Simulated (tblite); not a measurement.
**GFN1-xTB run of C4H9AlCl2 (AlCl2(iBu))**

What is the vertical ionisation energy of C4H9AlCl2 (AlCl2(iBu)) at GFN1-xTB? 

The calculation is run with tblite 0.8.0.

8 further runs of the same task are left out: 2 that didn't finish, 6 set aside as unsound or not needed.

## 1. The structure to begin with

C4H9AlCl2 has 16 atoms, charge 0, and is taken as a singlet. As SMILES, `CC(C)[CH2][Al]([Cl])[Cl]`. The shape comes from GFN2-xTB, which is rough for such elements, and wasn't checked as a minimum. This is one conformer, not always the lowest.

Bond lengths: Al1–Cl2 2.041 Å, Al1–Cl3 2.040 Å, Al1–C4 2.010 Å, C4–C5 1.535 Å, C5–C6 1.522 Å, C5–C7 1.522 Å, C4–H8 1.096 Å, C4–H9 1.096 Å, C5–H10 1.098 Å, C6–H11 1.096 Å, C6–H12 1.088 Å, C6–H13 1.088 Å, C7–H14 1.095 Å, C7–H15 1.088 Å, C7–H16 1.088 Å. Some angles: Cl2–Al1–Cl3 117.2°, Cl2–Al1–C4 120.9°, Cl3–Al1–C4 121.7°, Al1–C4–C5 112.4°, C4–C5–C6 110.2°, C4–C5–C7 110.3°, C6–C5–C7 109.9°, Al1–C4–H8 110.8°, Al1–C4–H9 110.1°, C5–C4–H8 108.5°.

## 2. The energy at GFN1-xTB

File run.py:

```python
import json
import numpy as np
from ase.io.zmatrix import parse_zmatrix
from tblite.ase import TBLite
from ase.units import Debye

mol = parse_zmatrix("""
Al
Cl 1 2.040974
Cl 1 2.040168 2 117.19324
C 1 2.009667 3 121.66131 2 173.98695
C 4 1.535021 1 112.40576 3 91.14702
C 5 1.521851 4 110.19355 1 60.16865
C 5 1.522069 6 109.94494 4 121.75978
H 4 1.096196 5 108.53923 6 -176.94308
H 4 1.096334 8 106.25845 5 -116.57031
H 5 1.097948 6 108.74436 7 118.94861
H 6 1.095775 5 108.95145 10 179.99598
H 6 1.08777 11 108.5245 5 121.36153
H 6 1.08751 12 108.74652 11 -117.49077
H 7 1.094974 5 109.04169 10 -179.59968
H 7 1.087564 14 108.21187 5 120.83978
H 7 1.087919 15 108.71785 14 -117.69551
""")
start = mol.get_positions()

mol.calc = TBLite(method="GFN1-xTB", accuracy=0.01, spin_polarization=0.5, verbosity=0)
print(f"Energy: {mol.get_potential_energy():.6f} eV")
print(f"Dipole: {np.linalg.norm(mol.get_dipole_moment()) / Debye:.4f} D")
print("Charges:", np.round(mol.get_charges(), 4))
json.dump(dict(energy=mol.get_potential_energy(), forces=mol.get_forces().tolist(), dipole=mol.get_dipole_moment().tolist(), charges=mol.get_charges().tolist(),
               symbols=mol.get_chemical_symbols(), start=start.tolist(), final=mol.positions.tolist()), open("results.json", "w"))
```

The run is started by

```sh
$ python run.py
```

Output:

```text
Energy: -633.093960 eV
Dipole: 3.9045 D
Charges: [ 0.333  -0.1804 -0.1793 -0.1602  0.0105 -0.0844 -0.0854  0.0461  0.0461
  0.0259  0.0384  0.0357  0.0402  0.0385  0.0399  0.0354]
```

It took 1.1 s on 1 thread of Arm Neoverse N1, shared host.

## 3. The doublet cation, same level

File run.py:

```python
import json
import numpy as np
from ase.io.zmatrix import parse_zmatrix
from tblite.ase import TBLite
from ase.units import kcal, mol as mol_
from ase.units import Debye

molecule = parse_zmatrix("""
Al
Cl 1 2.040974
Cl 1 2.040168 2 117.19324
C 1 2.009667 3 121.66131 2 173.98695
C 4 1.535021 1 112.40576 3 91.14702
C 5 1.521851 4 110.19355 1 60.16865
C 5 1.522069 6 109.94494 4 121.75978
H 4 1.096196 5 108.53923 6 -176.94308
H 4 1.096334 8 106.25845 5 -116.57031
H 5 1.097948 6 108.74436 7 118.94861
H 6 1.095775 5 108.95145 10 179.99598
H 6 1.08777 11 108.5245 5 121.36153
H 6 1.08751 12 108.74652 11 -117.49077
H 7 1.094974 5 109.04169 10 -179.59968
H 7 1.087564 14 108.21187 5 120.83978
H 7 1.087919 15 108.71785 14 -117.69551
""")
start = molecule.get_positions()

molecule.calc = TBLite(
    method="GFN1-xTB",
    charge=1,
    multiplicity=2,
    accuracy=0.01,
    spin_polarization=0.5,
    verbosity=0,
)
print(f"Potential energy: {molecule.get_potential_energy() / (kcal / mol_):.6f} kcal/mol")
print(f"Dipole: {np.linalg.norm(molecule.get_dipole_moment()) / Debye:.4f} D")
print("Charges:", np.round(molecule.get_charges(), 4))
json.dump(dict(energy=molecule.get_potential_energy(), forces=molecule.get_forces().tolist(), dipole=molecule.get_dipole_moment().tolist(), charges=molecule.get_charges().tolist(),
               symbols=molecule.get_chemical_symbols(), start=start.tolist(), final=molecule.positions.tolist()), open("results.json", "w"))
```

The run is started by

```sh
$ python run.py
```

Output:

```text
Potential energy: -14271.997245 kcal/mol
Dipole: 7.6501 D
Charges: [ 0.4064  0.0568  0.0581 -0.0518  0.0074 -0.0844 -0.0854  0.0955  0.095
  0.1149  0.0508  0.0776  0.0653  0.051   0.0652  0.0774]
```

Run time: 1.1 s. Hardware: 1 thread of Arm Neoverse N1, shared host.

## 4. Results

Level: GFN1-xTB.

```
                                          quantity         value
                   singlet C4H9AlCl2: total energy  -23.26577 Eh
                  singlet C4H9AlCl2: dipole moment        3.90 D
       singlet C4H9AlCl2: largest force on an atom    1.452 eV/Å
                      doublet cation: total energy  -22.74388 Eh
          doublet cation: largest force on an atom    2.306 eV/Å
vertical ionisation energy (to the doublet cation)     14.202 eV
```

**Reading.** The vertical ionisation energy comes to 14.20 eV (327 kcal/mol). The largest force (singlet C4H9AlCl2) is 1.45 eV/Å: the shape isn't a stationary point for this species at this level. No empirical shift is applied, and without it xTB methods put this difference several eV too high. Mulliken charges (singlet C4H9AlCl2) run from -0.18 on Cl2 to +0.33 on Al1.
